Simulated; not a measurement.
A trace of molecular dynamics of a periodic cell of 28 atoms, Al5HO8 (host Al5HO8, host structure P6_3mc).

Method: DFT PBE-D3(BJ), scalar-relativistic, plane waves, PAW. Settings: accuracy low, cutoff 420 eV, k mesh 2x2x1, fermi-dirac smearing 0.05 eV, no spin polarisation.

* ensemble: NVE (velocity Verlet)
* starting velocities drawn for: 1000 K
* seed: 485708

```csv
time (fs),T (K),potential energy less start (eV),conserved less start (meV/atom)
0.0,1000,0.000,0.00
6.0,802,1.495,28.73
12.0,420,2.482,16.35
18.0,577,4.042,91.59
24.0,633,3.206,68.73
30.0,91969,19.400,12031.61
36.0,387856,26.883,49179.22
42.0,317286,21.286,40183.19
48.0,304694,28.479,38870.61
54.0,517455,37.326,65705.93
60.0,530049,40.831,67400.85
66.0,504190,42.509,64237.56
72.0,640920,40.569,81210.83
78.0,1535154,45.017,192830.21
84.0,1437759,66.107,181443.66
90.0,1181177,98.916,150634.14
96.0,1202086,88.325,152862.11
102.0,1382799,105.766,176009.76
108.0,1646217,127.461,209617.89
114.0,1969500,122.707,249743.31
120.0,6493585,532.892,828290.86
```

Task: Can this run be trusted? Judge the integration.

Result: The conserved energy changed by up to 830000 meV per atom, so the integration failed: the time step of 3 fs is too long for the fastest motions that this run met, and the later frames carry no physical meaning.

Time of the run: 6.6 min on 1 CPU thread of a shared host.
